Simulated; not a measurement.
# ZrAl3C3: from a guess to a relaxed structure

The task: take a trial cell of ZrAl3C3 to zero force and stress.

Program: an electronic-structure code. Level of theory: DFT PBE, scalar-relativistic, plane waves, PAW. These are calculated values, not measurements.

## 1. The structure to begin with

Symmetry: P6/mmm, No. 191, hexagonal system. The conventional cell has a = 4.913 Å, b = 4.913 Å, c = 4.900 Å, α = 90.00°, β = 90.00°, γ = 120.00°. Around Zr (site symmetry 6/mmm) lie 2 Al at 2.45 Å. Around Al (site symmetry 6/mmm) lie 2 Zr at 2.45 Å and 6 C at 2.46 Å. Around Al (site symmetry -6m2) lie 3 C at 1.42 Å. Around C (site symmetry mmm) lie 2 Al at 1.42 Å.

Structure file:

```
Zr Al C
1.0
     4.91278    0.00000    0.00000
    -2.45639    4.25459    0.00000
     0.00000    0.00000    4.90044
Zr Al C
1 3 3
Direct
  0.00000 0.00000 0.00000
  0.00000 0.00000 0.50000
  0.33333 0.66667 0.50000
  0.66667 0.33333 0.50000
  0.50000 0.00000 0.50000
  0.00000 0.50000 0.50000
  0.50000 0.50000 0.50000
```

Recipe of the guess: random cell by space group and Wyckoff sites (P6/mmm, No. 191). Its size is a rough estimate.

## 2. The guess as it stands, on a coarse mesh

Contents of input.yaml:

```yaml
crystal:
  lattice:
    - [4.91278088, 0.0, 0.0]
    - [-2.45639044, 4.25459305, 0.0]
    - [0.0, 0.0, 4.90043512]
  atoms:
    - { symbol: Zr, position: [0.0, 0.0, 0.0] }
    - { symbol: Al, position: [0.0, 0.0, 0.5] }
    - { symbol: Al, position: [0.33333333, 0.66666667, 0.5] }
    - { symbol: Al, position: [0.66666667, 0.33333333, 0.5] }
    - { symbol: C, position: [0.5, 0.0, 0.5] }
    - { symbol: C, position: [0.0, 0.5, 0.5] }
    - { symbol: C, position: [0.5, 0.5, 0.5] }
basis:
  ecutwfc: 420
kpoints:
  mp_grid: { grid: [6, 6, 4] }
hamiltonian:
  xc: pbe
scf:
  occupations: { method: gaussian, width: 0.1 }
  lower_state_search: "off"
output:
  forces: true
  stress: true
  eigenvalues: true
```

Started as:

```sh
$ dft run input.yaml --threads 1 --pin off --max-ram 2048MiB --backend cpu --events-out ev --progress --plain --runs-dir out
```

The log of the run, cut to the lines that bear on the results:

```text
[...]
SCF converged after 8 iterations
Free energy (F): -6510.167425 eV
[...]
E sigma→0 (E₀):  -6510.152252 eV
Entropy (-TS):   -0.030346 eV (-4.335 meV/atom)
Fermi energy:    7.953944 eV
[...]
--- Forces (eV/Å), atoms counted from 1 ---
  atom   1  Zr     0.00000000     0.00000000     0.00000000
  atom   2  Al     0.00000000     0.00000000     0.00000000
  atom   3  Al    -0.00000000    -0.00000000    -0.00000000
  atom   4  Al     0.00000000     0.00000000     0.00000000
  atom   5  C      0.00000000     0.00000000     0.00000000
  atom   6  C      0.00000000     0.00000000     0.00000000
  atom   7  C      0.00000000     0.00000000     0.00000000
[...]
--- Stress (GPa, compression-positive) ---
      171.443592       0.000000       0.000000
        0.000000     171.443592       0.000000
        0.000000       0.000000       7.484953
  P = ⅓ Tr σ = 116.7907 GPa (1167.907 kbar)
--- Band table (eV; the first three rows and the last of 21) ---
  k-point 0: bands = ["-42.1871", "-20.3511", "-20.3511", "-20.0098", "-5.8158", "-1.3537", "-1.3537", "1.9349", "2.2968", "2.2968", "3.2992", "4.2735", "6.6305", "7.0346", "7.0346", "7.7867", "7.7867", "8.2546", "8.2546", "8.2968", "8.2968", "10.2324", "11.8593", "12.4773"]
[...]
```

Run time: 7 s. Hardware: 1 thread of Arm Neoverse N1, shared host; peak memory 0.37 GiB.

From the probe: pressure 116.8 GPa, largest force 0.00 eV/Å, gap on this mesh none (metal). A cheap, loose relaxation comes first.

## 3. Rough relaxation on the coarse mesh

input.yaml, as its differences from that of step 2:

```diff
@@ -26 +26,6 @@
   eigenvalues: true
+relax:
+  adjacent_minimum: "off"
+  f_tol: 0.04
+  max_steps: 70
+  cell: { stress_tol: 0.4 }
```

Started as:

```sh
$ dft run input.yaml --threads 1 --pin off --max-ram 2048MiB --backend cpu --events-out ev --progress --plain --runs-dir out
```

The log of the run:

```text
Warning: RAYON_NUM_THREADS=1 ignored (pool sized by the plan → 1); use --threads N
Engine: dft, aarch64-unknown-linux-gnu
Pseudopotentials: kind: paw
Pseudopotential: Zr, paw, valence charge 12, recommended cutoff 420 eV (normal), Zr.paw
Pseudopotential: Al, paw, valence charge 3, recommended cutoff 420 eV (normal), Al.paw
Pseudopotential: C, paw, valence charge 4, recommended cutoff 420 eV (normal), C.paw
Functional definition: PBE
  parameter kappa = 0.804
  parameter beta = 0.06672455060314922
  exchange = pbe_x(kappa = kappa, mu = beta*pi^2/3)
  correlation = pbe_c(beta = beta)
Crystal: 7 atoms, lattice volume = 102.428 Å³
Basis set: ecut = 420 eV, 2027 PW (Γ), exchange–correlation on 72×72×72 points (8 copies of the dense FFT grid, shifted against one another)
Bands: 24, of which v1, the nominal top of the filled ones, is band 17 counted from 1 (16 counted from 0)
Symmetry: 24 space group operations
Space group: P6/mmm (ITA 191), of the structure as read, at distance tolerance 4.7e-5 Å
k-points: 21 of 144
Non-local potential: Zr, projectors of the file, l = 0: 3, l = 1: 2, l = 2: 2, l = 3: 2
Non-local potential: Al, projectors of the file, l = 0: 2, l = 1: 2, l = 2: 1
Non-local potential: C, projectors of the file, l = 0: 2, l = 1: 2, l = 2: 1
PAW form: soft (Blöchl's): semilocal exchange-correlation on the pseudo side does not see the compensation charge
PAW one-centre angular grid: Zr, 590 points (default); XC on 64 Gauss nodes
PAW one-centre angular grid: Al, 110 points (default); XC on 64 Gauss nodes
PAW one-centre angular grid: C, 110 points (default); XC on 64 Gauss nodes
Initial density: superposition of atomic densities (neutral atoms: chi_scale 0, normalization atom), corrected by the library's trained network
Initial wavefunctions: pseudopotential atomic-orbital guess
Functional: x = pbe(κ = 0.804, μ = 0.2195149727645171), c = pbe(β = 0.06672455060314922)
SCF iter   1: F=—  HF=-6510.170625 eV  |F-HF|=—  |Δ(HF+E_count)|=         —  Δρ=1.19e-2  dr2=2.81e-1  ethr=1.77e-3  ⟨swp⟩=7.5  Hψ=2765  notcnv=0
preconditioner: auto → Kerker (q_TF=auto, 2.259 Å⁻¹)  [metal: Δε(μ)=0.030 eV  Ē_g=6.285 eV  σ=0.100 eV  W_gap=0.17  n_scr=20 (ndim 8)  ℏωp=18.3 eV  f_vac=0.000  D(μ)=6.22/eV (n_scr^D=70)]
SCF iter   2: F=—  HF=-6510.167374 eV  |F-HF|=—  |Δ(HF+E_count)|=   3.25e-3  Δρ=5.25e-3  dr2=5.81e-2  ethr=8.51e-4  ⟨swp⟩=1.0  Hψ=674  notcnv=0  defer=1
SCF iter   3: F=—  HF=-6510.167599 eV  |F-HF|=—  |Δ(HF+E_count)|=   2.26e-4  Δρ=1.26e-3  dr2=4.86e-3  ethr=1.76e-4  ⟨swp⟩=1.0  Hψ=484  notcnv=0  defer=1
SCF iter   4: F=—  HF=-6510.167433 eV  |F-HF|=—  |Δ(HF+E_count)|=   1.67e-4  Δρ=2.69e-4  dr2=1.95e-4  ethr=1.47e-5  ⟨swp⟩=1.1  Hψ=486  notcnv=0  defer=1
SCF iter   5: F=—  HF=-6510.167432 eV  |F-HF|=—  |Δ(HF+E_count)|=   1.06e-6  Δρ=8.99e-5  dr2=2.42e-5  ethr=5.91e-7  ⟨swp⟩=1.9  Hψ=530  notcnv=0  defer=1
SCF iter   6: F=—  HF=-6510.167424 eV  |F-HF|=—  |Δ(HF+E_count)|=   7.27e-6  Δρ=2.94e-5  dr2=1.42e-6  ethr=7.33e-8  ⟨swp⟩=2.1  Hψ=665  notcnv=0  defer=1
SCF iter   7: F=—  HF=-6510.167425 eV  |F-HF|=—  |Δ(HF+E_count)|=   4.53e-7  Δρ=8.20e-6  dr2=1.35e-7  ethr=4.30e-9  ⟨swp⟩=2.2  Hψ=644  notcnv=0  defer=1
SCF iter   8: F=-6510.167425 eV  HF=-6510.167425 eV  |F-HF|=2.91e-11  |Δ(HF+E_count)|=   2.68e-8  Δρ=1.43e-6  dr2=2.28e-9  ethr=3.03e-10  ⟨swp⟩=8.5  Hψ=2117  notcnv=0
SCF 1 converged in 8 iterations: F = -6510.167425 eV  dr2 = 2.28e-9
relax step   1: F+E_penalty+E_count = -6510.16742488 eV  Δ(F+E_penalty+E_count) = +0.000e0 eV  max|allowed force component| = 5.181e-16 eV/Å  Δτ_max = 0.0000 Å  P = +116.791 GPa  Ω = 102.428 Å³  (8 SCF iters, dr2 threshold 1.00e-7 eV, accepted)
Crystal: 7 atoms, lattice volume = 113.063 Å³
Basis set: ecut = 420 eV, 2183 PW (Γ), exchange–correlation on 72×72×72 points (8 copies of the dense FFT grid, shifted against one another)
Initial density: handed on by an earlier stage of this run
Initial wavefunctions: those handed on with the density
SCF iter   1: F=—  HF=-6520.202130 eV  |F-HF|=—  |Δ(HF+E_count)|=         —  Δρ=6.23e-2  dr2=1.14e1  ethr=3.10e-3  ⟨swp⟩=6.1  Hψ=2193  notcnv=0
preconditioner: auto → Kerker (q_TF=auto, 2.222 Å⁻¹)  [metal: Δε(μ)=0.036 eV  Ē_g=5.738 eV  σ=0.100 eV  W_gap=0.20  n_scr=20 (ndim 8)  ℏωp=17.5 eV  f_vac=0.000  D(μ)=8.04/eV (n_scr^D=82)]
SCF iter   2: F=—  HF=-6519.542440 eV  |F-HF|=—  |Δ(HF+E_count)|=   6.60e-1  Δρ=3.39e-2  dr2=3.65e0  ethr=3.10e-3  ⟨swp⟩=2.0  Hψ=777  notcnv=0  defer=17
SCF iter   3: F=—  HF=-6519.267577 eV  |F-HF|=—  |Δ(HF+E_count)|=   2.75e-1  Δρ=5.73e-3  dr2=1.73e-2  ethr=3.10e-3  ⟨swp⟩=2.4  Hψ=786  notcnv=0  defer=17
SCF iter   4: F=—  HF=-6519.278528 eV  |F-HF|=—  |Δ(HF+E_count)|=   1.10e-2  Δρ=1.56e-3  dr2=4.93e-3  ethr=5.25e-5  ⟨swp⟩=2.3  Hψ=1037  notcnv=0  defer=19
SCF iter   5: F=—  HF=-6519.278763 eV  |F-HF|=—  |Δ(HF+E_count)|=   2.35e-4  Δρ=4.63e-4  dr2=4.83e-4  ethr=1.49e-5  ⟨swp⟩=1.0  Hψ=484  notcnv=0  defer=19
SCF iter   6: F=—  HF=-6519.279139 eV  |F-HF|=—  |Δ(HF+E_count)|=   3.76e-4  Δρ=2.25e-4  dr2=1.00e-4  ethr=1.46e-6  ⟨swp⟩=2.1  Hψ=693  notcnv=0  defer=19
SCF iter   7: F=—  HF=-6519.279146 eV  |F-HF|=—  |Δ(HF+E_count)|=   7.79e-6  Δρ=6.81e-5  dr2=1.20e-5  ethr=3.04e-7  ⟨swp⟩=2.2  Hψ=608  notcnv=0  defer=19
SCF iter   8: F=—  HF=-6519.279147 eV  |F-HF|=—  |Δ(HF+E_count)|=   6.90e-7  Δρ=2.36e-5  dr2=1.53e-6  ethr=3.65e-8  ⟨swp⟩=2.2  Hψ=657  notcnv=0  defer=19
SCF iter   9: F=-6519.279147 eV  HF=-6519.279147 eV  |F-HF|=1.53e-8  |Δ(HF+E_count)|=   1.65e-8  Δρ=2.97e-6  dr2=2.78e-8  ethr=2.12e-9  ⟨swp⟩=8.7  Hψ=1962  notcnv=0
SCF 2 converged in 9 iterations: F = -6519.279147 eV  dr2 = 2.78e-8
relax step   2: F+E_penalty+E_count = -6519.27914715 eV  Δ(F+E_penalty+E_count) = -9.112e0 eV  max|allowed force component| = 5.551e-17 eV/Å  Δτ_max = 0.0000 Å  P = +79.241 GPa  Ω = 113.063 Å³  energy of the carried Pulay correction = -1.087e-2 eV  (9 SCF iters, dr2 threshold 7.00e-7 eV, accepted)
Crystal: 7 atoms, lattice volume = 124.049 Å³
Basis set: ecut = 420 eV, 2423 PW (Γ), exchange–correlation on 72×72×72 points (8 copies of the dense FFT grid, shifted against one another)
SCF iter   1: F=—  HF=-6526.468118 eV  |F-HF|=—  |Δ(HF+E_count)|=         —  Δρ=5.61e-2  dr2=1.08e1  ethr=3.10e-3  ⟨swp⟩=5.7  Hψ=2150  notcnv=0
preconditioner: auto → Kerker (q_TF=auto, 2.188 Å⁻¹)  [metal: Δε(μ)=0.048 eV  Ē_g=5.491 eV  σ=0.100 eV  W_gap=0.26  n_scr=20 (ndim 8)  ℏωp=16.7 eV  f_vac=0.006  D(μ)=8.32/eV (n_scr^D=82)]
SCF iter   2: F=—  HF=-6525.909985 eV  |F-HF|=—  |Δ(HF+E_count)|=   5.58e-1  Δρ=3.15e-2  dr2=3.66e0  ethr=3.10e-3  ⟨swp⟩=2.0  Hψ=752  notcnv=0  defer=16
SCF iter   3: F=—  HF=-6525.662101 eV  |F-HF|=—  |Δ(HF+E_count)|=   2.48e-1  Δρ=4.68e-3  dr2=1.89e-2  ethr=3.10e-3  ⟨swp⟩=2.5  Hψ=785  notcnv=0  defer=16
SCF iter   4: F=—  HF=-6525.675282 eV  |F-HF|=—  |Δ(HF+E_count)|=   1.32e-2  Δρ=1.35e-3  dr2=3.21e-3  ethr=5.72e-5  ⟨swp⟩=2.4  Hψ=1035  notcnv=0  defer=20
SCF iter   5: F=—  HF=-6525.675774 eV  |F-HF|=—  |Δ(HF+E_count)|=   4.92e-4  Δρ=4.30e-4  dr2=4.81e-4  ethr=9.73e-6  ⟨swp⟩=1.9  Hψ=607  notcnv=0  defer=20
SCF iter   6: F=—  HF=-6525.676400 eV  |F-HF|=—  |Δ(HF+E_count)|=   6.26e-4  Δρ=1.76e-4  dr2=8.82e-5  ethr=1.46e-6  ⟨swp⟩=2.2  Hψ=709  notcnv=0  defer=20
SCF iter   7: F=—  HF=-6525.676431 eV  |F-HF|=—  |Δ(HF+E_count)|=   3.12e-5  Δρ=6.09e-5  dr2=1.22e-5  ethr=2.67e-7  ⟨swp⟩=2.1  Hψ=633  notcnv=0  defer=20
SCF iter   8: F=—  HF=-6525.676433 eV  |F-HF|=—  |Δ(HF+E_count)|=   1.83e-6  Δρ=2.07e-5  dr2=1.64e-6  ethr=3.70e-8  ⟨swp⟩=2.1  Hψ=637  notcnv=0  defer=20
SCF iter   9: F=-6525.676433 eV  HF=-6525.676433 eV  |F-HF|=1.31e-8  |Δ(HF+E_count)|=   2.49e-8  Δρ=3.38e-6  dr2=3.56e-8  ethr=2.12e-9  ⟨swp⟩=8.6  Hψ=2005  notcnv=0
SCF 3 converged in 9 iterations: F = -6525.676433 eV  dr2 = 3.56e-8
relax step   3: F+E_penalty+E_count = -6525.67643267 eV  Δ(F+E_penalty+E_count) = -6.397e0 eV  max|allowed force component| = 2.220e-16 eV/Å  Δτ_max = 0.0000 Å  P = +51.792 GPa  Ω = 124.049 Å³  energy of the carried Pulay correction = -2.102e-2 eV  (9 SCF iters, dr2 threshold 7.00e-7 eV, accepted)
[... from here on, the SCF cycles and remarks between the steps are left out ...]
relax step   4: F+E_penalty+E_count = -6529.91234630 eV  Δ(F+E_penalty+E_count) = -4.236e0 eV  max|allowed force component| = 1.626e-16 eV/Å  Δτ_max = 0.0000 Å  P = +31.602 GPa  Ω = 135.582 Å³  energy of the carried Pulay correction = -3.066e-2 eV  (8 SCF iters, dr2 threshold 7.00e-7 eV, accepted)
relax step   5: F+E_penalty+E_count = -6532.44692074 eV  Δ(F+E_penalty+E_count) = -2.535e0 eV  max|allowed force component| = 4.163e-17 eV/Å  Δτ_max = 0.0000 Å  P = +16.607 GPa  Ω = 148.335 Å³  energy of the carried Pulay correction = -4.032e-2 eV  (9 SCF iters, dr2 threshold 7.00e-7 eV, accepted)
relax step   6: F+E_penalty+E_count = -6533.66691259 eV  Δ(F+E_penalty+E_count) = -1.220e0 eV  max|allowed force component| = 2.747e-17 eV/Å  Δτ_max = 0.0000 Å  P = +5.420 GPa  Ω = 162.870 Å³  energy of the carried Pulay correction = -5.024e-2 eV  (8 SCF iters, dr2 threshold 7.00e-7 eV, accepted)
relax step   7: F+E_penalty+E_count = -6533.86326864 eV  Δ(F+E_penalty+E_count) = -1.964e-1 eV  max|allowed force component| = 2.181e-17 eV/Å  Δτ_max = 0.0000 Å  P = -0.180 GPa  Ω = 173.092 Å³  energy of the carried Pulay correction = -5.660e-2 eV  (7 SCF iters, dr2 threshold 7.00e-7 eV, accepted)
relax step   8: F+E_penalty+E_count = -6534.65887588 eV  Δ(F+E_penalty+E_count) = -7.956e-1 eV  max|allowed force component| = 2.709e-17 eV/Å  Δτ_max = 0.0000 Å  P = +2.889 GPa  Ω = 173.092 Å³  stress off target by 3.59e0 GPa  SCF on the basis re-selected at this cell (its energy is not comparable with the rows above)  (8 SCF iters)
relax step   9: F+E_penalty+E_count = -6534.72602418 eV  Δ(F+E_penalty+E_count) = -6.715e-2 eV  max|allowed force component| = 4.097e-17 eV/Å  Δτ_max = 0.0000 Å  P = +0.600 GPa  Ω = 180.540 Å³  energy of the carried Pulay correction = -5.741e-3 eV  (7 SCF iters, dr2 threshold 7.00e-7 eV, accepted)
relax step  10: F+E_penalty+E_count = -6534.72902266 eV  Δ(F+E_penalty+E_count) = -2.998e-3 eV  max|allowed force component| = 7.401e-17 eV/Å  Δτ_max = 0.0000 Å  P = +0.030 GPa  Ω = 182.033 Å³  energy of the carried Pulay correction = -7.158e-3 eV  (6 SCF iters, dr2 threshold 7.00e-7 eV, accepted)
iter 1 solved again at ethr=1.16e-6 eV; its pass at ethr=3.10e-3 eV (dr2=3.83e-4 eV) is discarded
SCF iter   1: F=—  HF=-6534.736206 eV  |F-HF|=—  |Δ(HF+E_count)|=         —  Δρ=1.44e-4  dr2=1.86e-5  ethr=1.16e-6  ⟨swp⟩=2.8  Hψ=3707  notcnv=0
preconditioner: auto → LDOS  [metal: Δε(μ)=0.003 eV  Ē_g=4.880 eV  σ=0.100 eV  W_gap=0.01  n_scr=26 (ndim 8)  ℏωp=13.8 eV  f_vac=0.025  D(μ)=8.10/eV (n_scr^D=70)  β→1.0]
SCF iter   2: F=—  HF=-6534.736548 eV  |F-HF|=—  |Δ(HF+E_count)|=   3.42e-4  Δρ=2.90e-5  dr2=3.37e-6  ethr=5.64e-8  ⟨swp⟩=2.0  Hψ=762  notcnv=0
SCF iter   3: F=—  HF=-6534.736522 eV  |F-HF|=—  |Δ(HF+E_count)|=   2.66e-5  Δρ=7.68e-6  dr2=2.78e-7  ethr=1.02e-8  ⟨swp⟩=1.3  Hψ=534  notcnv=0
SCF iter   4: F=—  HF=-6534.736522 eV  |F-HF|=—  |Δ(HF+E_count)|=   1.53e-8  Δρ=2.63e-6  dr2=2.63e-8  ethr=8.43e-10  ⟨swp⟩=1.0  Hψ=504  notcnv=0
SCF iter   5: F=-6534.736522 eV  HF=-6534.736522 eV  |F-HF|=2.09e-9  |Δ(HF+E_count)|=  5.53e-10  Δρ=8.88e-7  dr2=2.99e-9  ethr=1.36e-11  ⟨swp⟩=4.4  Hψ=1573  notcnv=0
SCF 11 converged in 5 iterations: F = -6534.736522 eV  dr2 = 2.99e-9
relax step  11: F+E_penalty+E_count = -6534.73652171 eV  Δ(F+E_penalty+E_count) = -7.499e-3 eV  max|allowed force component| = 6.278e-17 eV/Å  Δτ_max = 0.0000 Å  P = +0.043 GPa  Ω = 182.033 Å³  stress off target by 6.60e-2 GPa  SCF on the basis re-selected at this cell (its energy is not comparable with the rows above)  (5 SCF iters)
basis re-selected at this cell: Δ(F+E_penalty+E_count) = -7.499e-3 eV, ΔP = +0.012 GPa vs the last step (what re-selecting the basis moved, of the pressure what is left beyond the Pulay correction that the steps carried, after the strain that the cell walked since its last selection, with what the two solves' SCF thresholds leave and, on support functions, any second-order correction that the steps lacked; it is no measure of the basis error at this ecutwfc). This SCF's stress stands 6.60e-2 GPa from its target on what of the cell is left free (relax.cell.stress_tol is 4.00e-1 GPa) and its largest allowed force component is 6.28e-17 eV/Å (relax.f_tol is 4.00e-2 eV/Å): within both
SCF converged after 5 iterations
Free energy (F): -6534.736522 eV
Harris-Foulkes:  -6534.736522 eV  (|F-HF|=2.09e-9)
Internal energy: -6534.696017 eV  (E = F + TS)
E sigma→0 (E₀):  -6534.716269 eV
Entropy (-TS):   -0.040505 eV (-5.786 meV/atom)
Fermi energy:    2.626939 eV
--- Per-component energies (eV) ---
  E_band       = -276.781270
  E_kinetic    = 642.258779
  E_local      = -1714.127779  (includes V_loc(G=0)·N_el)
  E_nonlocal   = 200.341246
  E_hartree    = 571.330216
  E_xc         = -411.790606
  E_vxc        = -438.066726  (∫ρ·V_xc dr)
  E_paw        = -4653.129240  (= ΣΔE_a)
  E_vpaw       = -109.848411  (= ΣTr[D̂ρ^β])
  E_aug_tail   = 0.000036  (compensation charges beyond the density's cutoff)
  E_ewald      = -1169.578670
  E_smearing   = -0.040505  (= −TS)
  E_closure    = -0.000000  (closes the sum)
  Σ components = -6534.736522   (vs F -6534.736522, Δ=0.00e0)
--- Forces (eV/Å), atoms counted from 1 ---
  atom   1  Zr     0.00000000     0.00000000     0.00000000
  atom   2  Al     0.00000000    -0.00000000     0.00000000
  atom   3  Al     0.00000000     0.00000000    -0.00000000
  atom   4  Al     0.00000000    -0.00000000     0.00000000
  atom   5  C      0.00000000     0.00000000     0.00000000
  atom   6  C     -0.00000000    -0.00000000     0.00000000
  atom   7  C     -0.00000000     0.00000000     0.00000000
  max |Σ_I F_I| component: 1.39e-17 eV/Å
--- Stress (GPa, compression-positive) ---
        0.030970       0.000000       0.000000
        0.000000       0.030970      -0.000000
        0.000000       0.000000       0.065985
  P = ⅓ Tr σ = 0.0426 GPa (0.426 kbar)
--- Band table (eV; the first three rows and the last of 21) ---
  k-point 0: bands = ["-47.5564", "-25.7385", "-25.7385", "-25.2338", "-7.9364", "-6.0735", "-6.0735", "-2.6750", "-1.8588", "-0.2550", "-0.2550", "0.9544", "2.1307", "2.1307", "2.7419", "2.8294", "2.8294", "2.9926", "2.9926", "3.1265", "3.1265", "4.1172", "4.9132", "6.1806"]
  k-point 1: bands = ["-47.5562", "-25.7384", "-25.7384", "-25.2381", "-7.9102", "-6.0640", "-6.0640", "-2.6521", "-1.3934", "-0.3126", "-0.3126", "0.4065", "1.9520", "1.9520", "2.5210", "2.5210", "2.6582", "3.2631", "3.2631", "3.5579", "3.5579", "3.7717", "4.1247", "6.1250"]
  k-point 2: bands = ["-47.5560", "-25.7384", "-25.7384", "-25.2424", "-7.8837", "-6.0544", "-6.0544", "-2.6287", "-0.3683", "-0.3683", "-0.3362", "-0.2967", "1.3498", "1.8569", "1.8569", "2.2915", "2.2915", "3.6697", "3.6697", "3.7495", "3.7495", "4.1087", "4.1326", "5.6551"]
  k-point 20: bands = ["-47.5560", "-25.7384", "-25.7384", "-25.2423", "-7.1609", "-7.1609", "-6.1430", "-1.2798", "-0.8397", "-0.8397", "0.5684", "1.0709", "1.1375", "1.1375", "1.6139", "1.6139", "2.3787", "3.1520", "3.2641", "3.2641", "3.3021", "3.3021", "3.9209", "6.8943"]
--- Relaxed structure (9 steps of the walk, 9 accepted, 2 SCFs on fresh bases) ---
  F+E_penalty+E_count = -6534.73652171 eV   max|allowed force component| = 6.278e-17 eV/Å   (the final SCF, on the basis selected at the relaxed cell)
  cell:  # Å, volume = 182.0333 Å³
    - [6.387349579506668, 3.437769704470981e-33, 0.0]
    - [-3.193674789753334, 5.531606998704627, 2.7671483816666342e-17]
    - [0.0, 3.18719815500332e-17, 5.152035728422809]
  atoms:
    - { symbol: Zr, position: [7.625102713916586e-35, 7.293590546653517e-35, 2.7414343468044348e-39] }
    - { symbol: Al, position: [1.925929944387236e-34, 0.0, 0.49999999999999994] }
    - { symbol: Al, position: [0.3333333333333333, 0.6666666666666666, 0.49999999999999994] }
    - { symbol: Al, position: [0.6666666666666666, 0.3333333333333333, 0.49999999999999994] }
    - { symbol: C, position: [0.5, 0.0, 0.49999999999999994] }
    - { symbol: C, position: [-1.440448569353213e-18, 0.5, 0.49999999999999994] }
    - { symbol: C, position: [0.5, 0.5, 0.49999999999999994] }
```

Run time: 96 s. Hardware: 1 thread of Arm Neoverse N1, shared host; peak memory 0.44 GiB.

Relaxation path:

```csv
step,E - E(step 1) (eV/cell),largest force component (eV/Å),pressure (GPa),volume (Å³)
1,0.0000,0.0000,116.79,102.43
2,-9.1117,0.0000,79.24,113.06
3,-15.5090,0.0000,51.79,124.05
4,-19.7449,0.0000,31.60,135.58
5,-22.2795,0.0000,16.61,148.33
6,-23.4995,0.0000,5.42,162.87
7,-23.6958,0.0000,-0.18,173.09
8,-24.4915,0.0000,2.89,173.09
9,-24.5586,0.0000,0.60,180.54
10,-24.5616,0.0000,0.03,182.03
11,-24.5691,0.0000,0.04,182.03
```

Step 1 is the start. Steps 8, 11 each repeat the geometry before them on a plane-wave basis chosen anew, so the energy can jump there without any move.

|  | before | after | change |
| --- | --- | --- | --- |
| a (Å) | 4.913 | 6.387 | +30.0 % |
| b (Å) | 4.913 | 6.387 | +30.0 % |
| c (Å) | 4.900 | 5.152 | +5.1 % |
| volume (Å³/atom) | 14.63 | 26.00 | +77.7 % |
| shortest distance (Å) | 1.418 | 1.844 | +30.0 % |
| space group (0.01 Å) | P6/mmm | P6/mmm | same |


Forces and stress were held to the start's 24 operations: a distortion of lower symmetry was not tested.

(Part 1 of 2 ends here.)
